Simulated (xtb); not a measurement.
# NbNH2Cl2O (SMILES [NH2][Nb](=[O])([Cl])[Cl]) at GFN2-xTB

Wanted: a geometry optimisation of NbNH2Cl2O. 

The results are computed with xtb 6.7.1.

## (1) The system as given

NbNH2Cl2O: 7 atoms, total charge 0, spin state singlet. As SMILES, `[NH2][Nb](=[O])([Cl])[Cl]`. The shape is that of a PBE0-D4/def2-TZVP optimisation. This is one conformer, not always the lowest. The run starts from this shape.

Bond lengths: N1–Nb2 1.940 Å, Nb2–O3 1.681 Å, Nb2–Cl4 2.301 Å, Nb2–Cl5 2.301 Å, N1–H6 1.012 Å, N1–H7 1.010 Å. Angles: N1–Nb2–O3 103.7°, N1–Nb2–Cl4 110.0°, N1–Nb2–Cl5 110.0°, O3–Nb2–Cl4 110.6°, O3–Nb2–Cl5 110.6°, Cl4–Nb2–Cl5 111.6°, Nb2–N1–H6 123.9°, Nb2–N1–H7 125.1°, H6–N1–H7 111.0°.

## (2) A structure relaxation at GFN2-xTB

The input, struc.xyz:

```xyz
7
Cl2H2NNbO
N     -0.622400     0.486800     0.922400
Nb     0.432700    -0.340500    -0.479100
O      1.598200    -1.212500     0.361800
Cl    -0.888300    -1.749800    -1.730000
Cl     1.417000     1.280200    -1.783000
H     -1.417300     1.088500     0.749200
H     -0.458500     0.379400     1.913100
```

Command:

```
$ xtb struc.xyz --uhf 0 --gfn 2 --opt vtight > out.txt
```

The program printed:

```text
* xtb version 6.7.1
[...]
          :  # basis functions                  40          :
[...]
          :  # electrons                        32          :
[...]
          :  Hamiltonian                  GFN2-xTB          :
[...]
          :  net charge                          0          :
          :  unpaired electrons                  0          :
[...]
   *** convergence criteria satisfied after 39 iterations ***
[...]
   *** GEOMETRY OPTIMIZATION CONVERGED AFTER 9 ITERATIONS ***
[...]
   *** convergence criteria satisfied after 3 iterations ***
[...]
         ::                     SUMMARY                     ::
         :::::::::::::::::::::::::::::::::::::::::::::::::::::
         :: total energy             -19.078543037614 Eh    ::
         :: gradient norm              0.000021717607 Eh/a0 ::
         :: HOMO-LUMO gap              3.597600701530 eV    ::
         ::.................................................::
         :: SCC energy               -19.156491923530 Eh    ::
         :: -> isotropic ES            0.049461572275 Eh    ::
         :: -> anisotropic ES          0.001490375075 Eh    ::
         :: -> anisotropic XC         -0.004014929222 Eh    ::
         :: -> dispersion             -0.006021989083 Eh    ::
         :: repulsion energy           0.077948885916 Eh    ::
         :: add. restraining           0.000000000000 Eh    ::
         :: total charge              -0.000000000000 e     ::
         :::::::::::::::::::::::::::::::::::::::::::::::::::::
[...]
        16        2.0000           -0.4447474             -12.1022 (HOMO)
        17                         -0.3125380              -8.5046 (LUMO)
[...]
     #   Z          covCN         q      C6AA      α(0)
     1   7 N        2.502    -0.302    27.840     7.836
     2  41 Nb       3.067     0.372   356.378    39.864
     3   8 O        0.734    -0.316    20.126     6.012
     4  17 Cl       0.768    -0.096   101.976    15.447
     5  17 Cl       0.768    -0.096   101.976    15.447
     6   1 H        0.867     0.211     1.049     1.604
     7   1 H        0.866     0.227     0.975     1.547
[...]
     #   Z sym  total        # sym  WBO       # sym  WBO       # sym  WBO
 ---------------------------------------------------------------------------
     1   7 N    3.412 --     2 Nb   1.407     7 H    0.894     6 H    0.888
     2  41 Nb   6.459 --     3 O    2.329     1 N    1.407     5 Cl   1.307
                             4 Cl   1.307
     3   8 O    2.554 --     2 Nb   2.329
     4  17 Cl   1.567 --     2 Nb   1.307
     5  17 Cl   1.567 --     2 Nb   1.307
     6   1 H    0.955 --     1 N    0.888
     7   1 H    0.948 --     1 N    0.894
 ---------------------------------------------------------------------------
[...]
molecular dipole:
                 x           y           z       tot (Debye)
 q only:       -1.176       0.907       0.725
   full:       -1.574       1.195      -0.176       5.044
molecular quadrupole (traceless):
[...]
          | TOTAL ENERGY              -19.078543037614 Eh   |
          | GRADIENT NORM               0.000021717607 Eh/α |
          | HOMO-LUMO GAP               3.597600701530 eV   |
           -------------------------------------------------
[...]
```

Standard error:

```text
normal termination of xtb
```

It also wrote xtbopt.xyz:

```text
7
 energy: -19.078543037614 gnorm: 0.000021717607 xtb: 6.7.1
N           -0.62284287789855        0.48744343913659        0.94110693124944
Nb           0.42928640349058       -0.33782240020342       -0.47416291267813
O            1.59494389558402       -1.20984922270486        0.37284107806081
Cl          -0.77114035541910       -1.63839792819110       -1.79391378605539
Cl           1.33985556425898        1.13623471578469       -1.84247485223151
H           -1.43201038112114        1.10063792285953        0.80299832283964
H           -0.47669224889478        0.39385347331857        1.94800521881518
```

Wall time 0.078 s (1 thread of AMD EPYC 9R45 (Zen 5), shared host).

Step by step:

```
step  energy from the first frame kept (eV)
   0                                 0.0000
   1                                -0.1125
   2                                -0.1272
   3                                -0.1325
   4                                -0.1331
   5                                -0.1332
   6                                -0.1332
   7                                -0.1332
   8                                -0.1332
```

After the run. Bond lengths: N1–Nb2 1.947 Å, Nb2–O3 1.684 Å, Nb2–Cl4 2.208 Å, Nb2–Cl5 2.208 Å, N1–H6 1.025 Å, N1–H7 1.022 Å. Angles: N1–Nb2–O3 103.2°, N1–Nb2–Cl4 113.0°, N1–Nb2–Cl5 113.0°, O3–Nb2–Cl4 111.8°, O3–Nb2–Cl5 111.8°, Cl4–Nb2–Cl5 104.3°, Nb2–N1–H6 125.6°, Nb2–N1–H7 126.9°, H6–N1–H7 107.5°.

## (3) Results

Level: GFN2-xTB.

```
                      quantity          value
       total energy at the end   -19.07854 Eh
                 dipole moment         5.04 D
                   HOMO energy      -12.10 eV
                   LUMO energy       -8.50 eV
                 HOMO–LUMO gap        3.60 eV
             dispersion energy  -15.81 kJ/mol
mean polarisability (D4 model)     87.8 bohr³
```

In words: At the final geometry: Bond lengths: N1–Nb2 1.947 Å, Nb2–O3 1.684 Å, Nb2–Cl4 2.208 Å, Nb2–Cl5 2.208 Å, N1–H6 1.025 Å, N1–H7 1.022 Å. Angles: N1–Nb2–O3 103.2°, N1–Nb2–Cl4 113.0°, N1–Nb2–Cl5 113.0°, O3–Nb2–Cl4 111.8°, O3–Nb2–Cl5 111.8°, Cl4–Nb2–Cl5 104.3°, Nb2–N1–H6 125.6°, Nb2–N1–H7 126.9°, H6–N1–H7 107.5°. The optimisation took 9 steps and changed the energy by -0.133 eV.
